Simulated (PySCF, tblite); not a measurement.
**C5H12GaNS: geometry, infrared bands and NMR shifts**

Aim: predict the infrared bands and NMR shifts of C5H12GaNS (`CC#CCS[CH2][GaH2-][NH3+]`).

Programs: tblite 0.8.0 and PySCF 2.14.0, with density-fitted response routines of our own. Each step states its level of theory. These are calculated values for one molecule in the gas phase, unless marked as measured. Atoms count from 0, in the outputs and in this text.

## 1. The molecule as given

20 atoms, charge 0, multiplicity 1; geometry from: force field or distance geometry start.

Bonds of the start (Å): C0–C1 1.47, C1–C2 1.22, C2–C3 1.48, C3–S4 1.81, S4–C5 1.79, C5–Ga6 1.99, Ga6–N7 1.93, C0–H8 1.13, C0–H9 1.10, C0–H10 1.11, C3–H11 1.12, C3–H12 1.08, C5–H13 1.13, C5–H14 1.12, Ga6–H15 1.62, Ga6–H16 1.60, N7–H17 1.04, N7–H18 1.04, N7–H19 1.03.

## 2. Geometry optimisation with GFN2-xTB

Job settings and geometry (Å):

```
{"job": {"kind": "relax", "xc": "GFN2-xTB", "basis": "xTB"}, "charge": 0, "multiplicity": 1}
C     -4.240400     0.661500     0.342100
C     -3.071200     0.020000    -0.272900
C     -2.079800    -0.500600    -0.758300
C     -0.899300    -1.120200    -1.392900
S      0.205800    -1.640800    -0.057500
C      0.931300    -0.270700     0.836300
Ga     2.209800     0.825300    -0.219900
N      3.916800    -0.068100    -0.123100
H     -5.197300     0.195400    -0.026500
H     -4.143400     0.564400     1.428900
H     -4.312300     1.733200     0.051000
H     -1.314700    -2.049600    -1.860300
H     -0.451400    -0.461500    -2.120500
H      1.526100    -0.733700     1.683000
H      0.158900     0.348100     1.355800
H      2.292900     2.288000     0.468900
H      1.829100     0.939600    -1.768600
H      4.576100     0.449700    -0.746600
H      3.790200    -1.032900    -0.489400
H      4.267600    -0.136500     0.848100
```

Command:

```sh
> OMP_NUM_THREADS=1 python probes_run.py task.json out
```

This one command runs all jobs of the session in turn.

The program printed:

```text
step      E/eV     max force
  0    -654.93450    2.460
  1    -655.16849    4.019
  2    -655.25958    4.297
  3    -655.42303    0.753
  4    -655.46838    0.560
  5    -655.51920    0.884
  6    -655.55033    0.583
  7    -655.57690    0.359
  8    -655.59347    0.364
  9    -655.61073    0.418
 10    -655.62864    0.330
 11    -655.64199    0.289
 12    -655.65065    0.260
 13    -655.65760    0.215
 14    -655.66334    0.203
 15    -655.66869    0.271
 16    -655.67378    0.237
 17    -655.67804    0.157
 18    -655.68156    0.147
 19    -655.68499    0.171
 20    -655.68869    0.229
 21    -655.69277    0.203
 22    -655.69720    0.194
 23    -655.70195    0.189
 24    -655.70669    0.203
 25    -655.71095    0.176
 26    -655.71435    0.135
 27    -655.71649    0.093
 28    -655.71775    0.079
 29    -655.71881    0.092
 30    -655.71989    0.104
 31    -655.72107    0.084
 32    -655.72233    0.124
 33    -655.72376    0.139
 34    -655.72563    0.124
 35    -655.72792    0.159
 36    -655.73005    0.126
 37    -655.73163    0.108
 38    -655.73291    0.107
 39    -655.73430    0.099
 40    -655.73594    0.127
 41    -655.73742    0.100
 42    -655.73847    0.091
 43    -655.73931    0.086
 44    -655.74024    0.082
 45    -655.74135    0.100
 46    -655.74255    0.080
 47    -655.74381    0.079
 48    -655.74526    0.094
 49    -655.74694    0.097
 50    -655.74852    0.092
 51    -655.74962    0.075
 52    -655.75030    0.070
 53    -655.75087    0.061
 54    -655.75154    0.061
 55    -655.75240    0.087
 56    -655.75348    0.084
 57    -655.75469    0.088
 58    -655.75583    0.069
 59    -655.75680    0.067
 60    -655.75774    0.063
 61    -655.75895    0.095
 62    -655.76071    0.116
 63    -655.76299    0.137
 64    -655.76515    0.104
 65    -655.76662    0.068
 66    -655.76767    0.076
 67    -655.76863    0.078
 68    -655.76957    0.100
 69    -655.77042    0.060
 70    -655.77122    0.067
 71    -655.77216    0.075
 72    -655.77326    0.115
 73    -655.77518    0.128
 74    -655.77747    0.104
 75    -655.77918    0.073
 76    -655.78016    0.062
 77    -655.78076    0.058
 78    -655.78137    0.073
 79    -655.78192    0.052
 80    -655.78248    0.050
 81    -655.78310    0.051
 82    -655.78359    0.052
 83    -655.78418    0.048
 84    -655.78468    0.054
 85    -655.78506    0.044
 86    -655.78534    0.040
 87    -655.78561    0.035
 88    -655.78587    0.044
 89    -655.78612    0.046
 90    -655.78633    0.039
 91    -655.78653    0.037
 92    -655.78674    0.040
 93    -655.78695    0.038
 94    -655.78715    0.041
 95    -655.78738    0.039
 96    -655.78767    0.039
 97    -655.78803    0.040
 98    -655.78837    0.033
 99    -655.78861    0.035
100    -655.78882    0.028
101    -655.78903    0.032
102    -655.78924    0.031
103    -655.78941    0.026
104    -655.78954    0.026
105    -655.78970    0.072
106    -655.78988    0.103
107    -655.79020    0.059
108    -655.79054    0.088
109    -655.79076    0.044
110    -655.79090    0.032
111    -655.79120    0.080
112    -655.79159    0.109
113    -655.79208    0.092
114    -655.79256    0.057
115    -655.79311    0.068
116    -655.79382    0.131
117    -655.79462    0.140
118    -655.79525    0.081
119    -655.79562    0.042
120    -655.79584    0.059
121    -655.79601    0.063
122    -655.79621    0.038
123    -655.79643    0.043
124    -655.79666    0.044
125    -655.79690    0.056
126    -655.79716    0.043
127    -655.79743    0.041
128    -655.79769    0.050
129    -655.79792    0.055
130    -655.79813    0.046
131    -655.79830    0.031
132    -655.79844    0.033
133    -655.79858    0.042
134    -655.79873    0.049
135    -655.79896    0.049
136    -655.79927    0.064
137    -655.79965    0.069
138    -655.80003    0.065
139    -655.80037    0.059
140    -655.80063    0.033
141    -655.80080    0.029
142    -655.80093    0.024
143    -655.80101    0.022
144    -655.80106    0.019
145    -655.80112    0.024
146    -655.80120    0.024
147    -655.80133    0.032
148    -655.80149    0.037
149    -655.80166    0.039
150    -655.80184    0.033
151    -655.80203    0.032
152    -655.80220    0.023
153    -655.80231    0.015
154    -655.80237    0.023
155    -655.80242    0.019
156    -655.80251    0.021
157    -655.80263    0.022
158    -655.80272    0.021
159    -655.80280    0.020
160    -655.80285    0.015
161    -655.80290    0.016
162    -655.80296    0.016
163    -655.80301    0.014
164    -655.80304    0.010
```

Step by step: (not every step is listed)

| step | energy from step 0 (eV) | largest force (eV/Å) |
| --- | --- | --- |
| 0 | 0.0000 | 2.4596 |
| 1 | -0.2340 | 4.0194 |
| 2 | -0.3251 | 4.2967 |
| 3 | -0.4885 | 0.7525 |
| 4 | -0.5339 | 0.5602 |
| 5 | -0.5847 | 0.8843 |
| 6 | -0.6158 | 0.5833 |
| 7 | -0.6424 | 0.3587 |
| 8 | -0.6590 | 0.3644 |
| 23 | -0.7675 | 0.1891 |
| 38 | -0.7984 | 0.1068 |
| 53 | -0.8164 | 0.0606 |
| 68 | -0.8351 | 0.0995 |
| 83 | -0.8497 | 0.0485 |
| 98 | -0.8539 | 0.0331 |
| 113 | -0.8576 | 0.0924 |
| 128 | -0.8632 | 0.0497 |
| 143 | -0.8665 | 0.0220 |
| 158 | -0.8682 | 0.0214 |
| 159 | -0.8683 | 0.0198 |
| 160 | -0.8684 | 0.0153 |
| 161 | -0.8684 | 0.0162 |
| 162 | -0.8685 | 0.0158 |
| 163 | -0.8685 | 0.0140 |
| 164 | -0.8685 | 0.0103 |

Close pairs (by a distance rule), those that changed most:

| bond | before (Å) | after (Å) | change (Å) |
| --- | --- | --- | --- |
| Ga6–N7 | 1.929 | 2.133 | +0.203 |
| Ga6–H15 | 1.619 | 1.546 | -0.073 |
| S4–C5 | 1.790 | 1.840 | +0.051 |
| Ga6–H16 | 1.599 | 1.551 | -0.048 |
| C5–Ga6 | 1.988 | 2.030 | +0.042 |
| C2–C3 | 1.477 | 1.439 | -0.037 |
| C0–H8 | 1.126 | 1.090 | -0.037 |
| C5–H13 | 1.134 | 1.098 | -0.036 |

The next job starts from the end point, and lists it.

## 3. Vibrational analysis with GFN2-xTB

Job settings and geometry (Å):

```
{"job": {"kind": "ir", "xc": "GFN2-xTB", "basis": "xTB"}, "charge": 0, "multiplicity": 1}
C     -4.204007     0.303627     0.363998
C     -2.938811    -0.102389    -0.205904
C     -1.911706    -0.441927    -0.724657
C     -0.626824    -0.847527    -1.231031
S      0.471609    -1.379864     0.140569
C      0.778177     0.273965     0.887692
Ga     2.161287     1.169019    -0.297907
N      3.539596    -0.457808    -0.260513
H     -5.018883    -0.251713    -0.099809
H     -4.207447     0.104712     1.435703
H     -4.363284     1.369615     0.202213
H     -0.716389    -1.711821    -1.890926
H     -0.123003    -0.020128    -1.744110
H      1.182748     0.056172     1.884700
H     -0.210148     0.716182     1.041937
H      3.024047     2.319695     0.269609
H      1.963732     1.207489    -1.835660
H      4.232460    -0.456076    -1.007152
H      2.931756    -1.277489    -0.378158
H      4.029942    -0.563055     0.626978
```

The program printed:

```text
mode    cm-1     km/mol
  1     -28.9      0.01
  2     -13.4     10.85
  3      30.1      3.47
  4      78.4      7.58
  5     105.0      0.62
  6     133.1      5.10
  7     145.3      1.28
  8     150.0     24.02
  9     207.4      4.49
 10     247.1      3.24
 11     275.8      0.85
 12     295.4     36.26
 13     297.9      0.50
 14     302.5      1.84
 15     396.6     44.22
 16     419.6      5.31
 17     421.9     51.12
 18     512.5     38.14
 19     533.5    133.52
 20     565.1    178.67
 21     615.3    272.98
 22     678.4      0.14
 23     697.0     10.36
 24     744.3    528.53
 25     791.2     23.26
 26     853.2      4.67
 27    1019.6      2.13
 28    1024.0      7.76
 29    1036.0     11.36
 30    1110.4      1.83
 31    1124.3      0.92
 32    1186.7     21.30
 33    1223.8    292.98
 34    1228.4      1.64
 35    1386.3      0.57
 36    1391.8      3.51
 37    1421.2      1.92
 38    1455.9      4.72
 39    1456.3      5.14
 40    1465.2     25.40
 41    1475.9     36.37
 42    1684.7    162.55
 43    1751.9    640.19
 44    2403.4     18.98
 45    2887.4     26.53
 46    2891.1     15.97
 47    2925.5      7.85
 48    2971.4     11.49
 49    3001.0     21.48
 50    3002.2     23.05
 51    3009.9     29.82
 52    3198.7     74.19
 53    3351.9     31.00
 54    3366.0     19.07
```

Which atoms move in the most intense modes:

| cm⁻¹ | km/mol | atoms |
| --- | --- | --- |
| 534 | 133.5 | H15 24 %, H18 19 %, H19 17 %, H16 13 % |
| 565 | 178.7 | H16 32 %, H15 14 %, H13 13 % |
| 615 | 273.0 | H16 32 %, C5 17 %, H13 15 %, H14 15 % |
| 744 | 528.5 | H16 55 %, H15 40 % |
| 1224 | 293.0 | H18 32 %, H17 26 %, H19 26 %, N7 15 % |
| 1685 | 162.6 | H16 75 %, H15 24 % |
| 1752 | 640.2 | H15 74 %, H16 24 % |
| 3199 | 74.2 | H18 94 % |

## 4. Nuclear shieldings: PBE0/pcSseg-1

Same as in step 3 but for these lines:

```diff
@@ -1,2 +1,2 @@
-{"job": {"kind": "ir", "xc": "GFN2-xTB", "basis": "xTB"}, "charge": 0, "multiplicity": 1}
+{"job": {"kind": "nmr", "xc": "PBE0", "basis": "pcSseg-1"}, "charge": 0, "multiplicity": 1}
 C     -4.204007     0.303627     0.363998
```

Level: GIAO PBE0/pcSseg-1 NMR shielding, non-relativistic, gas phase.

The program printed:

```text
coarse grid: 74416 points
cycle   1  E = -2574.4451543828  dE =  1.364e-01  |g| = 9.892e-01  |ddm| = 4.399e+00
cycle   2  E = -2574.4204947581  dE =  2.466e-02  |g| = 1.083e+00  |ddm| = 1.409e+00
cycle   3  E = -2574.5438752847  dE = -1.234e-01  |g| = 1.094e-01  |ddm| = 7.407e-01
cycle   4  E = -2574.5455312088  dE = -1.656e-03  |g| = 3.869e-02  |ddm| = 1.244e-01
cycle   5  E = -2574.5458787239  dE = -3.475e-04  |g| = 1.504e-02  |ddm| = 5.199e-02
cycle   6  E = -2574.5459258267  dE = -4.710e-05  |g| = 5.791e-03  |ddm| = 1.535e-02
cycle   7  E = -2574.5459336427  dE = -7.816e-06  |g| = 1.560e-03  |ddm| = 5.496e-03
final grid: 156536 points
cycle   8  E = -2574.5460056860  dE =  1.074e-06  |g| = 2.720e-03  |ddm| = 5.223e-03
cycle   9  E = -2574.5460004127  dE =  5.273e-06  |g| = 5.381e-03  |ddm| = 6.416e-03
cycle  10  E = -2574.5460073901  dE = -6.977e-06  |g| = 6.125e-04  |ddm| = 4.207e-03
cycle  11  E = -2574.5460074805  dE = -9.047e-08  |g| = 4.073e-05  |ddm| = 5.479e-04
cycle  12  E = -2574.5460074810  dE = -4.425e-10  |g| = 9.767e-06  |ddm| = 7.028e-05
converged SCF energy = -2574.5460074810

GIAO shielding tensors (ppm)
atom      isotropic    diamagn.    paramagn.     s11        s22        s33       span
  0 C      181.958     252.251     -70.292    174.339    174.718    196.817     22.478
  1 C      101.036     267.572    -166.536     15.417     25.934    261.757    246.339
  2 C      103.836     264.028    -160.192      7.522     26.751    277.234    269.712
  3 C      159.114     256.137     -97.024    146.687    156.138    174.515     27.828
  4 S      514.704    1059.507    -544.803    378.530    416.949    748.632    370.102
  5 C      170.171     254.751     -84.580    150.231    170.564    189.717     39.485
  6 Ga    1498.746    2638.557   -1139.811   1457.635   1496.830   1541.772     84.137
  7 N      239.102     318.930     -79.828    219.553    244.854    252.900     33.348
  8 H       29.687      24.951       4.736     24.262     27.646     37.153     12.891
  9 H       29.650      30.378      -0.728     24.218     28.469     36.264     12.046
 10 H       29.645      29.122       0.523     24.337     28.081     36.518     12.181
 11 H       28.808      30.046      -1.238     21.945     27.788     36.692     14.747
 12 H       27.939      32.137      -4.198     21.426     28.937     33.454     12.028
 13 H       30.501      33.242      -2.741     25.146     27.904     38.451     13.305
 14 H       29.188      33.847      -4.659     22.559     28.787     36.217     13.658
 15 H       27.413      29.431      -2.018     20.619     22.305     39.315     18.697
 16 H       27.567      30.281      -2.714     21.710     23.436     37.555     15.844
 17 H       29.916      28.057       1.859     23.242     24.920     41.587     18.345
 18 H       27.268      32.134      -4.867     17.034     26.126     38.643     21.609
 19 H       30.146      29.393       0.753     23.806     25.453     41.179     17.373
```

Run time: 95 s. Hardware: 1 thread of Arm Neoverse N1, shared host; peak memory 0.96 GiB.

The references, computed at this level on geometries of the same kind, shield at (ppm): 1H TMS 31.72, 13C TMS 186.9, 15N NH3 267.7, 33S CS2 504. Their shielding less the atom's gives the shift. The references are single molecules in the gas phase, so shifts against H2O, NH3, PH3, H3PO4 or CFCl3 are not on the usual liquid scales and can be off by tens of ppm. Atoms listed in one row are averaged.

| atoms | environment | σ (ppm) | δ (ppm) |
| --- | --- | --- | --- |
| C1 | alkyne carbon | 101.0 | 85.9 |
| C2 | alkyne carbon | 103.8 | 83.1 |
| C3 | propargylic sp3 CH2 bonded to S | 159.1 | 27.8 |
| C5 | sp3 CH2 bonded to Ga and S | 170.2 | 16.8 |
| C0 | propargylic methyl carbon | 182.0 | 5.0 |
| H15, H16 | hydrogen on a Ga bonded to C, N | 27.49 | 4.23 |
| H11, H12 | hydrogen on a propargylic sp3 CH2 bonded to S | 28.37 | 3.34 |
| H17, H18, H19 | hydrogen on a donor nitrogen of a Lewis adduct | 29.11 | 2.61 |
| H8, H9, H10 | hydrogen on a propargylic methyl carbon | 29.66 | 2.06 |
| H13, H14 | hydrogen on an sp3 CH2 bonded to Ga and S | 29.84 | 1.87 |
| S4 | sulfide sulfur | 515 | -11 |
| Ga6 | Ga bonded to C, N, 2 H | 1499 | – |
| N7 | donor nitrogen of a Lewis adduct | 239.1 | 28.6 |

The run also stored atomic charges by several schemes (e):

| atoms | Mulliken | IAO | Hirshfeld | ESP fit |
| --- | --- | --- | --- | --- |
| C0 | -0.19 | -0.44 | -0.10 | -0.54 |
| C1 | -0.24 | -0.05 | -0.05 | 0.11 |
| C2 | -0.06 | -0.08 | -0.07 | -0.13 |
| C3 | -0.31 | -0.34 | -0.06 | -0.44 |
| S4 | -0.08 | 0.07 | -0.01 | -0.13 |
| C5 | -0.67 | -0.63 | -0.21 | -0.57 |
| Ga6 | 0.53 | 0.38 | 0.27 | 0.65 |
| N7 | -0.49 | -0.59 | -0.17 | -0.64 |

Mayer bond orders: C0–C1 1.22, C1–C2 2.58, C2–C3 1.12, C3–S4 1.02, S4–C5 0.95, C5–Ga6 0.73, Ga6–N7 0.33.

## 5. Results

```
                                                              quantity                             value
                             strongest single infrared mode (GFN2-xTB)             1752 cm⁻¹, 640 km/mol
                                          zero-point energy (GFN2-xTB)                     92.8 kcal/mol
                                13C shifts against TMS (PBE0/pcSseg-1)   85.9, 83.1, 27.8, 16.8, 5.0 ppm
1H shifts against TMS (PBE0/pcSseg-1, means over atoms taken as alike)  4.23, 3.34, 2.61, 2.06, 1.87 ppm
                                33S shifts against CS2 (PBE0/pcSseg-1)                           -11 ppm
                                15N shifts against NH3 (PBE0/pcSseg-1)                          28.6 ppm
                                      shieldings of Ga (PBE0/pcSseg-1)                    Ga6 1498.7 ppm
```

What this shows: The optimisation took 164 steps and gained 0.869 eV; among the close pairs (by a distance rule), Ga6–N7 changed most, from 1.929 to 2.133 Å. The lowest mode is imaginary (29i cm⁻¹), so the xTB geometry is not a minimum. The strongest single mode, at 1752 cm⁻¹, moves mainly H15. GFN2-xTB is a fitted tight-binding method: band positions and strengths are rough. Its intensities can rank the bands wrongly. At PBE0/pcSseg-1: The widest tensor belongs to S4: span 370 ppm, with a paramagnetic part of -545 ppm. Spin-orbit coupling is left out, which matters for shieldings and couplings at and beside the heavy atoms.
